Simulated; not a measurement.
# Si2BH6Cl: two torsions

The runs use an electronic-structure code; RKS PBE0-D4/def2-SVP.

### 1 The system as given

SMILES `B[SiH2][SiH2]Cl`, 10 atoms, charge 0, spin multiplicity 1.

Atoms are counted from 1 here; the program's logs count them from 0.

Bond lengths: B1–Si2 2.043 Å, B1–H5 1.215 Å, B1–H6 1.216 Å, Si2–Si3 2.341 Å, Si2–H7 1.507 Å, Si2–H8 1.507 Å, Si3–Cl4 2.196 Å, Si3–H9 1.504 Å, Si3–H10 1.504 Å. Angles: Si2–B1–H5 118.9°, Si2–B1–H6 116.2°, H5–B1–H6 118.4°, B1–Si2–Si3 87.4°, B1–Si2–H7 119.4°, B1–Si2–H8 119.1°, Si3–Si2–H7 111.2°, Si3–Si2–H8 108.9°, H7–Si2–H8 108.5°, Si2–Si3–Cl4 88.9°, Si2–Si3–H9 124.1°, Si2–Si3–H10 120.1°, Cl4–Si3–H9 104.9°, Cl4–Si3–H10 104.8°, H9–Si3–H10 108.3°.

Geometry (Å):

```csv
atom,x (Å),y (Å),z (Å)
B1,-1.2890,0.8821,-0.1480
Si2,0.6752,0.7351,-0.6913
Si3,0.7680,-1.2336,0.5722
Cl4,-1.4183,-1.1601,0.7703
H5,-2.1448,0.7851,-1.0055
H6,-1.5267,1.5641,0.8305
H7,1.6610,1.7548,-0.1832
H8,1.0166,0.4139,-2.1238
H9,1.0580,-2.5932,-0.0031
H10,1.2830,-1.1992,1.9850
```

This geometry comes from a loose relaxation at PBE in a small basis, which is not shown.

### 3 The grid

- dihedral H5–B1–Si2–Si3: 10 values from −180 to 144 °, periodic
- dihedral B1–Si2–Si3–Cl4: 10 values from −180 to 144 °, periodic

Nothing else is relaxed (all other coordinates rigid). Energies count from the relaxed molecule at the same level. Points are written as (first, second).

(The set-up runs are not shown.)

### 4 Point (36°, 144°)

input.yaml

```yaml
crystal:
  periodic: [false, false, false]
  atoms:
    - { symbol: B, position_ang: [-1.294763, 0.905599, -0.209166] }
    - { symbol: Si, position_ang: [0.684124, 0.737889, -0.651699] }
    - { symbol: Si, position_ang: [0.208986, 1.407153, -2.836921] }
    - { symbol: Cl, position_ang: [2.073926, 2.493336, -2.941837] }
    - { symbol: H, position_ang: [-2.104557, 0.603188, -1.052349] }
    - { symbol: H, position_ang: [-1.627555, 1.664881, 0.668832] }
    - { symbol: H, position_ang: [1.29786, -0.626614, -0.643288] }
    - { symbol: H, position_ang: [1.636307, 1.695616, -0.007654] }
    - { symbol: H, position_ang: [0.248908, 0.431151, -3.964767] }
    - { symbol: H, position_ang: [-0.857362, 2.413376, -3.113763] }
basis:
  gaussian: { orbitals: def2-SVP }
hamiltonian:
  xc: pbe0
  dispersion: d4
output:
  forces: true
```

Started as:

```sh
$ dft run input.yaml --threads 1 --pin off --max-ram 2560MiB --backend cpu --events-out ev --progress --plain --runs-dir out
```

**Question.** How long does this run take on 1 thread of Arm Neoverse V2, shared host, and how much memory does it need?

About 4.1 s, with a peak of 0.19 GiB.
